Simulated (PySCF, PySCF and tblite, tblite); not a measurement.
# C3HF2NS: telling isomers apart by computed NMR, part 2 of 4

PySCF and tblite. Atoms count from 0. Earlier steps stand in the parts before.

## (11) Shieldings, isomer C, conformer 1: WP04/pcSseg-1 in acetonitrile

The job: settings as JSON, then the geometry in Å.

```
{"job": {"xc": "WP04", "basis": "pcSseg-1", "solvent": "acetonitrile", "kind": "nmr", "pop": false}, "charge": 0, "multiplicity": 1}
N      2.303954    -1.256079     0.351972
C      1.470184    -0.489292     0.173143
C      0.469273     0.475105    -0.048929
S      0.829994     2.041454    -0.279612
C     -0.968633    -0.015642    -0.063857
F     -1.139952    -0.948008    -1.026298
F     -1.278974    -0.606311     1.110723
H     -1.676788     0.808185    -0.241708
```

The program printed:

```text
coarse grid: 8736 points
cycle   1  E = -778.1637573210  dE =  1.106e+00  |g| = 1.143e+00  |ddm| = 2.961e+00
cycle   2  E = -777.5105651169  dE =  6.532e-01  |g| = 2.173e+00  |ddm| = 2.094e+00
cycle   3  E = -778.3291657256  dE = -8.186e-01  |g| = 4.136e-01  |ddm| = 1.673e+00
cycle   4  E = -778.3647542414  dE = -3.559e-02  |g| = 1.385e-01  |ddm| = 3.662e-01
cycle   5  E = -778.3685102085  dE = -3.756e-03  |g| = 2.425e-02  |ddm| = 1.054e-01
cycle   6  E = -778.3686130760  dE = -1.029e-04  |g| = 8.770e-03  |ddm| = 2.932e-02
cycle   7  E = -778.3686295474  dE = -1.647e-05  |g| = 3.448e-03  |ddm| = 1.030e-02
cycle   8  E = -778.3686325279  dE = -2.981e-06  |g| = 7.506e-04  |ddm| = 3.611e-03
final grid: 84944 points
cycle   9  E = -778.4423968457  dE = -3.401e-05  |g| = 6.773e-03  |ddm| = 2.407e-02
cycle  10  E = -778.4423691859  dE =  2.766e-05  |g| = 1.311e-02  |ddm| = 1.398e-02
cycle  11  E = -778.4424046884  dE = -3.550e-05  |g| = 2.131e-03  |ddm| = 1.103e-02
cycle  12  E = -778.4424057550  dE = -1.067e-06  |g| = 4.402e-04  |ddm| = 2.013e-03
cycle  13  E = -778.4424057758  dE = -2.080e-08  |g| = 3.146e-04  |ddm| = 4.252e-04
cycle  14  E = -778.4424057974  dE = -2.165e-08  |g| = 5.898e-05  |ddm| = 2.480e-04
cycle  15  E = -778.4424057981  dE = -7.108e-10  |g| = 1.134e-05  |ddm| = 5.382e-05
converged SCF energy = -778.4424057981

GIAO shielding tensors (ppm)
atom      isotropic    diamagn.    paramagn.     s11        s22        s33       span
  0 N      -53.515     339.650    -393.166   -189.430   -180.442    209.326    398.757
  1 C       58.217     260.729    -202.512    -62.464    -47.092    284.208    346.672
  2 C      -46.790     260.892    -307.682   -230.706    -28.900    119.237    349.943
  3 S    -1130.311    1057.295   -2187.606  -3358.960   -679.159    647.186   4006.146
  4 C       52.406     237.035    -184.629     36.859     46.179     74.180     37.321
  5 F      301.555     475.440    -173.885    212.150    333.135    359.382    147.232
  6 F      301.675     475.459    -173.783    212.353    333.236    359.437    147.083
  7 H       25.200      26.705      -1.505     23.201     23.303     29.095      5.893
```

It took 8.5 s on 1 thread of Arm Neoverse V1, shared host.

Key values: HOMO -9.01 eV, LUMO -6.28 eV; dipole 4.53 D.

## (12) Single-point energy, isomer C, conformer 1: PBE0/def2-SVP in acetonitrile

Changed since step 11:

```diff
@@ -1,2 +1,2 @@
-{"job": {"xc": "WP04", "basis": "pcSseg-1", "solvent": "acetonitrile", "kind": "nmr", "pop": false}, "charge": 0, "multiplicity": 1}
+{"job": {"xc": "PBE0", "basis": "def2-SVP", "solvent": "acetonitrile", "kind": "sp"}, "charge": 0, "multiplicity": 1}
 N      2.303954    -1.256079     0.351972
```

The program printed:

```text
coarse grid: 8736 points
cycle   1  E = -766.3570753752  dE =  1.098e+00  |g| = 7.949e-01  |ddm| = 3.678e+00
cycle   2  E = -766.0544989912  dE =  3.026e-01  |g| = 1.453e+00  |ddm| = 2.207e+00
cycle   3  E = -766.4742904690  dE = -4.198e-01  |g| = 1.988e-01  |ddm| = 1.587e+00
cycle   4  E = -766.4820077874  dE = -7.717e-03  |g| = 7.088e-02  |ddm| = 2.034e-01
cycle   5  E = -766.4830078777  dE = -1.000e-03  |g| = 1.590e-02  |ddm| = 6.161e-02
cycle   6  E = -766.4830639952  dE = -5.612e-05  |g| = 5.839e-03  |ddm| = 2.582e-02
cycle   7  E = -766.4830725735  dE = -8.578e-06  |g| = 1.190e-03  |ddm| = 7.235e-03
final grid: 84944 points
cycle   8  E = -766.5649736876  dE = -4.068e-06  |g| = 9.659e-03  |ddm| = 2.953e-02
cycle   9  E = -766.5649160493  dE =  5.764e-05  |g| = 1.744e-02  |ddm| = 3.211e-02
cycle  10  E = -766.5649995290  dE = -8.348e-05  |g| = 1.322e-03  |ddm| = 2.133e-02
cycle  11  E = -766.5649998929  dE = -3.640e-07  |g| = 4.763e-04  |ddm| = 1.582e-03
cycle  12  E = -766.5649999378  dE = -4.485e-08  |g| = 1.678e-04  |ddm| = 4.199e-04
cycle  13  E = -766.5649999438  dE = -6.019e-09  |g| = 3.740e-05  |ddm| = 1.479e-04
cycle  14  E = -766.5649999440  dE = -2.099e-10  |g| = 1.261e-05  |ddm| = 5.060e-05
converged SCF energy = -766.5649999440
```

Run time: 3.2 s. Hardware: 1 thread of Arm Neoverse V1, shared host.

This run: HOMO -7.74 eV, LUMO -3.99 eV; dipole 4.07 D.

## (13) Shieldings, isomer C, conformer 2: WP04/pcSseg-1 in acetonitrile

The job: settings as JSON, then the geometry in Å.

```
{"job": {"xc": "WP04", "basis": "pcSseg-1", "solvent": "acetonitrile", "kind": "nmr", "pop": false}, "charge": 0, "multiplicity": 1}
N      2.642661     0.023733    -0.389997
C      1.533182     0.271470    -0.239854
C      0.181089     0.628456    -0.067464
S     -0.282697     2.184376    -0.087179
C     -0.795538    -0.521729     0.095506
F     -0.310401    -1.454951     0.943974
F     -1.970946    -0.104896     0.595346
H     -0.988293    -1.017047    -0.874897
```

The program printed:

```text
coarse grid: 8736 points
cycle   1  E = -778.1585844888  dE =  1.120e+00  |g| = 1.145e+00  |ddm| = 2.977e+00
cycle   2  E = -777.4827438608  dE =  6.758e-01  |g| = 2.199e+00  |ddm| = 2.200e+00
cycle   3  E = -778.3244470210  dE = -8.417e-01  |g| = 4.181e-01  |ddm| = 1.757e+00
cycle   4  E = -778.3615519595  dE = -3.710e-02  |g| = 1.379e-01  |ddm| = 3.767e-01
cycle   5  E = -778.3653005267  dE = -3.749e-03  |g| = 2.618e-02  |ddm| = 1.030e-01
cycle   6  E = -778.3653850830  dE = -8.456e-05  |g| = 1.594e-02  |ddm| = 3.565e-02
cycle   7  E = -778.3654509617  dE = -6.588e-05  |g| = 2.321e-03  |ddm| = 1.604e-02
cycle   8  E = -778.3654521658  dE = -1.204e-06  |g| = 6.068e-04  |ddm| = 2.334e-03
final grid: 84944 points
cycle   9  E = -778.4409421378  dE = -3.182e-05  |g| = 6.732e-03  |ddm| = 2.443e-02
cycle  10  E = -778.4409135926  dE =  2.855e-05  |g| = 1.320e-02  |ddm| = 1.449e-02
cycle  11  E = -778.4409500492  dE = -3.646e-05  |g| = 2.081e-03  |ddm| = 1.126e-02
cycle  12  E = -778.4409510770  dE = -1.028e-06  |g| = 4.144e-04  |ddm| = 1.948e-03
cycle  13  E = -778.4409510933  dE = -1.635e-08  |g| = 3.095e-04  |ddm| = 4.025e-04
cycle  14  E = -778.4409511143  dE = -2.099e-08  |g| = 5.804e-05  |ddm| = 2.439e-04
cycle  15  E = -778.4409511149  dE = -6.544e-10  |g| = 1.269e-05  |ddm| = 5.175e-05
converged SCF energy = -778.4409511149

GIAO shielding tensors (ppm)
atom      isotropic    diamagn.    paramagn.     s11        s22        s33       span
  0 N      -52.297     339.819    -392.115   -188.224   -174.978    206.312    394.536
  1 C       58.902     261.482    -202.580    -63.302    -45.408    285.417    348.719
  2 C      -47.376     260.959    -308.334   -231.715    -22.076    111.664    343.380
  3 S    -1094.223    1057.233   -2151.456  -3322.130   -660.222    699.682   4021.812
  4 C       52.160     238.175    -186.015     36.536     50.721     69.222     32.686
  5 F      300.856     475.055    -174.199    191.336    346.386    364.847    173.511
  6 F      307.828     473.009    -165.181    204.497    346.883    372.103    167.606
  7 H       24.977      26.297      -1.320     21.617     25.284     28.029      6.412
```

Run time: 8.4 s. Hardware: 1 thread of Arm Neoverse V1, shared host.

This run: HOMO -8.93 eV, LUMO -6.20 eV; dipole 2.94 D.

## (14) Single-point energy, isomer C, conformer 2: PBE0/def2-SVP in acetonitrile

Changed since step 13:

```diff
@@ -1,2 +1,2 @@
-{"job": {"xc": "WP04", "basis": "pcSseg-1", "solvent": "acetonitrile", "kind": "nmr", "pop": false}, "charge": 0, "multiplicity": 1}
+{"job": {"xc": "PBE0", "basis": "def2-SVP", "solvent": "acetonitrile", "kind": "sp"}, "charge": 0, "multiplicity": 1}
 N      2.642661     0.023733    -0.389997
```

The program printed:

```text
coarse grid: 8736 points
cycle   1  E = -766.3531223452  dE =  1.112e+00  |g| = 7.989e-01  |ddm| = 3.672e+00
cycle   2  E = -766.0345968149  dE =  3.185e-01  |g| = 1.480e+00  |ddm| = 2.207e+00
cycle   3  E = -766.4732055096  dE = -4.386e-01  |g| = 1.939e-01  |ddm| = 1.576e+00
cycle   4  E = -766.4804609342  dE = -7.255e-03  |g| = 7.333e-02  |ddm| = 2.016e-01
cycle   5  E = -766.4815249091  dE = -1.064e-03  |g| = 1.804e-02  |ddm| = 6.016e-02
cycle   6  E = -766.4816034182  dE = -7.851e-05  |g| = 5.355e-03  |ddm| = 2.558e-02
cycle   7  E = -766.4816105028  dE = -7.085e-06  |g| = 1.059e-03  |ddm| = 6.511e-03
final grid: 84944 points
cycle   8  E = -766.5647050001  dE = -5.173e-06  |g| = 9.331e-03  |ddm| = 2.551e-02
cycle   9  E = -766.5646509202  dE =  5.408e-05  |g| = 1.691e-02  |ddm| = 3.070e-02
cycle  10  E = -766.5647290571  dE = -7.814e-05  |g| = 1.215e-03  |ddm| = 2.020e-02
cycle  11  E = -766.5647293646  dE = -3.075e-07  |g| = 4.558e-04  |ddm| = 1.423e-03
cycle  12  E = -766.5647294053  dE = -4.065e-08  |g| = 1.658e-04  |ddm| = 4.040e-04
cycle  13  E = -766.5647294111  dE = -5.866e-09  |g| = 3.576e-05  |ddm| = 1.405e-04
cycle  14  E = -766.5647294113  dE = -1.949e-10  |g| = 1.247e-05  |ddm| = 4.579e-05
converged SCF energy = -766.5647294113
```

It took 3.1 s on 1 thread of Arm Neoverse V1, shared host.

Key values: HOMO -7.66 eV, LUMO -3.91 eV; dipole 2.73 D.

## (15) Averages, isomer C: properties at WP04/pcSseg-1 in acetonitrile

The job: settings as JSON, then the geometry in Å.

```
{"job": {"study": "conf", "smiles": "N#CC(=S)C(F)F", "search": {"seed": 2680, "n_embed": 60, "ff_keep": 14, "window": 2.5, "nmax": 6, "temps": [250, 298.15, 350], "t_ref": 298.15, "order": 0.002}, "level": {"nmr": {"xc": "WP04", "basis": "pcSseg-1", "solvent": "acetonitrile"}, "sp": {"xc": "PBE0", "basis": "def2-SVP", "solvent": "acetonitrile"}}, "kind": "conf"}, "charge": 0, "multiplicity": 1}
N      2.642661     0.023733    -0.389997
C      1.533182     0.271470    -0.239854
C      0.181089     0.628456    -0.067464
S     -0.282697     2.184376    -0.087179
C     -0.795538    -0.521729     0.095506
F     -0.310401    -1.454951     0.943974
F     -1.970946    -0.104896     0.595346
H     -0.988293    -1.017047    -0.874897
```

The program printed:

```text
conformer  sym    E(xTB)   E(DFT)   G(298.15 K)  weight  dipole/D
    1     Cs      0.000    0.000    0.363   0.3515    4.069
    2     C1      0.623    0.173    0.000   0.6485    2.726

mean shielding (ppm) by class
class atoms           250 K   298.15 K      350 K
  0 N  0            -52.728    -52.725    -52.722
  1 C  1              58.66     58.662     58.663
  2 C  2            -47.168     -47.17    -47.171
  3 S  3          -1107.001  -1106.907  -1106.822
  4 C  4             52.247     52.246     52.246
  5 F  5,6          303.377    303.384     303.39
  6 H  7             25.056     25.055     25.054
```

The search (ETKDG and KDG, MMFF94s, GFN2-xTB) embedded 60 structures, kept 2 distinct ones after the force field and 2 after xTB; 2 were carried on (window 2.5 kcal/mol at the search's own energies). Energies: PBE0/def2-SVP in acetonitrile with D3(BJ).

The conformers at 298 K:

```
no.  group  mirror pair  ΔE xTB  ΔE DFT    ΔG  weight (%)  μ (D)  S3–C2–C4–F5 (°)     A, B, C (GHz)
  1     Cs           no    0.00    0.00  0.36        35.1   4.07              121  2.58, 1.87, 1.34
  2     C1          yes    0.62    0.17  0.00        64.9   2.73             -137  2.60, 2.13, 1.21
```

Energies in kcal/mol. ΔG holds xTB vibrations and rotation, symmetry numbers and mirror pairs.

Weights (%) by temperature:

```
no.  250 K  298 K  350 K
  2   64.6   64.9   65.1
  1   35.4   35.1   34.9
```

Other ways of weighting, at the same temperature:

```
                                  scheme    2    1  mean μ (D)
                         DFT free energy   65   35        3.20
            DFT energy, symmetry counted   60   40        3.27
                        DFT energy alone   43   57        3.50
            xTB energy, symmetry counted   41   59        3.52
                         xTB free energy   46   54        3.45
                   lowest conformer only  100    0        2.73
                           equal weights   50   50        3.40
conformers found from three starts alone    0  100        4.07
```

Shifts against references run at the same level (¹³C TMS 175.9, ¹H TMS 31.98 ppm of shielding), by class of atoms, at 298 K:

```
 atoms                          environment      no. 2      no. 1    average
    C2                  thiocarbonyl carbon      223.3      222.7      223.1
    C4                 sp3 CH bonded to 2 F      123.8      123.5      123.7
    C1                       nitrile carbon      117.0      117.7      117.3
    H7  hydrogen on an sp3 CH bonded to 2 F       7.00       6.78       6.92
    N0                     nitrile nitrogen  -52.3 (σ)  -53.5 (σ)  -52.7 (σ)
    S3                        thione sulfur  -1094 (σ)  -1130 (σ)  -1107 (σ)
F5, F6              fluorine of a CF2 group  304.3 (σ)  301.6 (σ)  303.4 (σ)
```

## (16) GFN2-xTB relaxation, isomer D, conformer 1

The job: settings as JSON, then the geometry in Å.

```
{"job": {"xc": "GFN2-xTB", "basis": "xTB", "kind": "relax"}, "charge": 0, "multiplicity": 1}
F      0.879200    -1.823900     0.215900
C      0.304400    -0.609600     0.062900
C     -1.076300    -0.390100    -0.009800
N     -1.475300     0.890400    -0.164200
S     -0.103300     1.837100    -0.179700
C      0.995500     0.560200    -0.013900
F      2.335200     0.685000     0.033800
H     -1.850300    -1.139700     0.030400
```

The program printed:

```text
step      E/eV     max force
  0    -612.98552    2.859
  1    -613.09629    1.015
  2    -613.11927    0.327
  3    -613.12463    0.204
  4    -613.12768    0.159
  5    -613.12906    0.115
  6    -613.12996    0.114
  7    -613.13088    0.117
  8    -613.13158    0.076
  9    -613.13186    0.039
 10    -613.13186    0.039
 11    -613.13192    0.032
 12    -613.13200    0.020
 13    -613.13202    0.014
 14    -613.13203    0.009
 15    -613.13204    0.008
 16    -613.13204    0.007
 17    -613.13205    0.007
 18    -613.13205    0.004
```

The energy fell by 0.147 eV, and the atoms moved 0.03 Å (root mean square).

## (17) Shieldings, isomer D, conformer 1: WP04/pcSseg-1 in acetonitrile

The job: settings as JSON, then the geometry in Å.

```
{"job": {"xc": "WP04", "basis": "pcSseg-1", "solvent": "acetonitrile", "kind": "nmr", "pop": false}, "charge": 0, "multiplicity": 1}
F      0.848917    -1.840442     0.213885
C      0.302980    -0.631675     0.072015
C     -1.080748    -0.382810    -0.013685
N     -1.411164     0.871255    -0.150582
S     -0.113565     1.852073    -0.188639
C      0.998947     0.548282    -0.012241
F      2.311061     0.728069     0.028573
H     -1.847370    -1.135339     0.026108
```

The program printed:

```text
coarse grid: 8736 points
cycle   1  E = -778.2172202397  dE =  1.396e+00  |g| = 9.850e-01  |ddm| = 3.058e+00
cycle   2  E = -777.8324221382  dE =  3.848e-01  |g| = 1.744e+00  |ddm| = 1.776e+00
cycle   3  E = -778.3485648971  dE = -5.161e-01  |g| = 2.588e-01  |ddm| = 1.304e+00
cycle   4  E = -778.3613277080  dE = -1.276e-02  |g| = 1.244e-01  |ddm| = 2.763e-01
cycle   5  E = -778.3645745680  dE = -3.247e-03  |g| = 2.686e-02  |ddm| = 1.091e-01
cycle   6  E = -778.3646991669  dE = -1.246e-04  |g| = 1.039e-02  |ddm| = 2.417e-02
cycle   7  E = -778.3647227552  dE = -2.359e-05  |g| = 2.214e-03  |ddm| = 1.009e-02
cycle   8  E = -778.3647237711  dE = -1.016e-06  |g| = 3.490e-04  |ddm| = 1.938e-03
final grid: 84944 points
cycle   9  E = -778.4382134859  dE = -3.883e-05  |g| = 6.446e-03  |ddm| = 2.557e-02
cycle  10  E = -778.4381969342  dE =  1.655e-05  |g| = 1.140e-02  |ddm| = 1.229e-02
cycle  11  E = -778.4382214971  dE = -2.456e-05  |g| = 4.349e-04  |ddm| = 8.073e-03
cycle  12  E = -778.4382214966  dE =  5.418e-10  |g| = 4.366e-04  |ddm| = 6.826e-04
cycle  13  E = -778.4382215421  dE = -4.555e-08  |g| = 9.118e-05  |ddm| = 3.825e-04
cycle  14  E = -778.4382215435  dE = -1.375e-09  |g| = 4.015e-05  |ddm| = 8.035e-05
cycle  15  E = -778.4382215438  dE = -3.361e-10  |g| = 8.312e-06  |ddm| = 3.020e-05
converged SCF energy = -778.4382215438

GIAO shielding tensors (ppm)
atom      isotropic    diamagn.    paramagn.     s11        s22        s33       span
  0 F      341.347     475.626    -134.279    258.082    329.163    436.795    178.713
  1 C       22.812     252.740    -229.928    -22.399     19.809     71.025     93.425
  2 C       21.059     254.577    -233.518    -58.069      3.520    117.724    175.793
  3 N      -38.772     329.173    -367.945   -261.434    -95.143    240.261    501.695
  4 S      128.514    1058.829    -930.315    -84.849    215.896    254.494    339.343
  5 C      -12.494     258.148    -270.642    -80.654    -12.574     55.746    136.400
  6 F      301.147     473.423    -172.276    207.102    259.411    436.927    229.825
  7 H       23.650      29.096      -5.446     20.791     24.553     25.606      4.815
```

Run time: 8.4 s. Hardware: 1 thread of Arm Neoverse V1, shared host.

Key values: HOMO -9.00 eV, LUMO -3.45 eV; dipole 0.21 D.

## (18) Single-point energy, isomer D, conformer 1: PBE0/def2-SVP in acetonitrile

Changed since step 17:

```diff
@@ -1,2 +1,2 @@
-{"job": {"xc": "WP04", "basis": "pcSseg-1", "solvent": "acetonitrile", "kind": "nmr", "pop": false}, "charge": 0, "multiplicity": 1}
+{"job": {"xc": "PBE0", "basis": "def2-SVP", "solvent": "acetonitrile", "kind": "sp"}, "charge": 0, "multiplicity": 1}
 F      0.848917    -1.840442     0.213885
```

The program printed:

```text
coarse grid: 8736 points
cycle   1  E = -766.4196786462  dE =  1.431e+00  |g| = 6.255e-01  |ddm| = 3.564e+00
cycle   2  E = -766.3019646337  dE =  1.177e-01  |g| = 9.963e-01  |ddm| = 1.403e+00
cycle   3  E = -766.4907278267  dE = -1.888e-01  |g| = 1.042e-01  |ddm| = 9.112e-01
cycle   4  E = -766.4923908696  dE = -1.663e-03  |g| = 6.555e-02  |ddm| = 1.436e-01
cycle   5  E = -766.4933243209  dE = -9.335e-04  |g| = 7.443e-03  |ddm| = 6.171e-02
cycle   6  E = -766.4933322715  dE = -7.951e-06  |g| = 4.120e-03  |ddm| = 1.059e-02
cycle   7  E = -766.4933364606  dE = -4.189e-06  |g| = 3.200e-04  |ddm| = 4.371e-03
final grid: 84944 points
cycle   8  E = -766.5744375403  dE = -1.517e-05  |g| = 7.932e-03  |ddm| = 2.340e-02
cycle   9  E = -766.5744215001  dE =  1.604e-05  |g| = 1.157e-02  |ddm| = 1.950e-02
cycle  10  E = -766.5744528241  dE = -3.132e-05  |g| = 6.933e-04  |ddm| = 1.150e-02
cycle  11  E = -766.5744529207  dE = -9.662e-08  |g| = 2.112e-04  |ddm| = 9.483e-04
cycle  12  E = -766.5744529290  dE = -8.349e-09  |g| = 1.082e-04  |ddm| = 2.720e-04
cycle  13  E = -766.5744529315  dE = -2.435e-09  |g| = 2.212e-05  |ddm| = 1.015e-04
cycle  14  E = -766.5744529316  dE = -1.010e-10  |g| = 4.615e-06  |ddm| = 2.182e-05
converged SCF energy = -766.5744529316
```

It took 3.2 s on 1 thread of Arm Neoverse V1, shared host.

This run: HOMO -7.66 eV, LUMO -1.01 eV; dipole 0.30 D.

## (19) The ensemble, isomer D: properties at WP04/pcSseg-1 in acetonitrile

The job: settings as JSON, then the geometry in Å.

```
{"job": {"study": "conf", "smiles": "Fc1cnsc1F", "search": {"seed": 2680, "n_embed": 60, "ff_keep": 14, "window": 2.5, "nmax": 6, "temps": [250, 298.15, 350], "t_ref": 298.15, "order": 0.002}, "level": {"nmr": {"xc": "WP04", "basis": "pcSseg-1", "solvent": "acetonitrile"}, "sp": {"xc": "PBE0", "basis": "def2-SVP", "solvent": "acetonitrile"}}, "kind": "conf"}, "charge": 0, "multiplicity": 1}
F      0.848917    -1.840442     0.213885
C      0.302980    -0.631675     0.072015
C     -1.080748    -0.382810    -0.013685
N     -1.411164     0.871255    -0.150582
S     -0.113565     1.852073    -0.188639
C      0.998947     0.548282    -0.012241
F      2.311061     0.728069     0.028573
H     -1.847370    -1.135339     0.026108
```

The program printed:

```text
conformer  sym    E(xTB)   E(DFT)   G(298.15 K)  weight  dipole/D
    1     Cs      0.000    0.000    0.000   1.0000    0.300

mean shielding (ppm) by class
class atoms           250 K   298.15 K      350 K
  0 F  0            341.347    341.347    341.347
  1 C  1             22.812     22.812     22.812
  2 C  2             21.058     21.058     21.058
  3 N  3            -38.772    -38.772    -38.772
  4 S  4            128.514    128.514    128.514
  5 C  5            -12.494    -12.494    -12.494
  6 F  6            301.147    301.147    301.147
  7 H  7              23.65      23.65      23.65
```

The search (ETKDG and KDG, MMFF94s, GFN2-xTB) embedded 60 structures, kept 1 distinct ones after the force field and 1 after xTB; 1 was carried on (window 2.5 kcal/mol at the search's own energies). Energies: PBE0/def2-SVP in acetonitrile with D3(BJ).

The conformers at 298 K:

```
no.  group  mirror pair  ΔE xTB  ΔE DFT    ΔG  weight (%)  μ (D)     A, B, C (GHz)
  1     Cs           no    0.00    0.00  0.00       100.0   0.30  3.40, 2.45, 1.42
```

Energies in kcal/mol. ΔG holds xTB vibrations and rotation, symmetry numbers and mirror pairs.

Shifts against references run at the same level (¹³C TMS 175.9, ¹H TMS 31.98 ppm of shielding), by class of atoms, at 298 K:

```
atoms                                         environment    average
   C5                    aromatic carbon bearing fluorine      188.4
   C2                 aromatic CH next to a ring nitrogen      154.9
   C1                    aromatic carbon bearing fluorine      153.1
   H7  hydrogen on an aromatic CH next to a ring nitrogen       8.33
   F6                                       aryl fluorine  301.1 (σ)
   F0                                       aryl fluorine  341.3 (σ)
   N3                  pyridine-type nitrogen of an azole  -38.8 (σ)
   S4                                aromatic ring sulfur    129 (σ)
```

(Continued in part 3 of 4.)
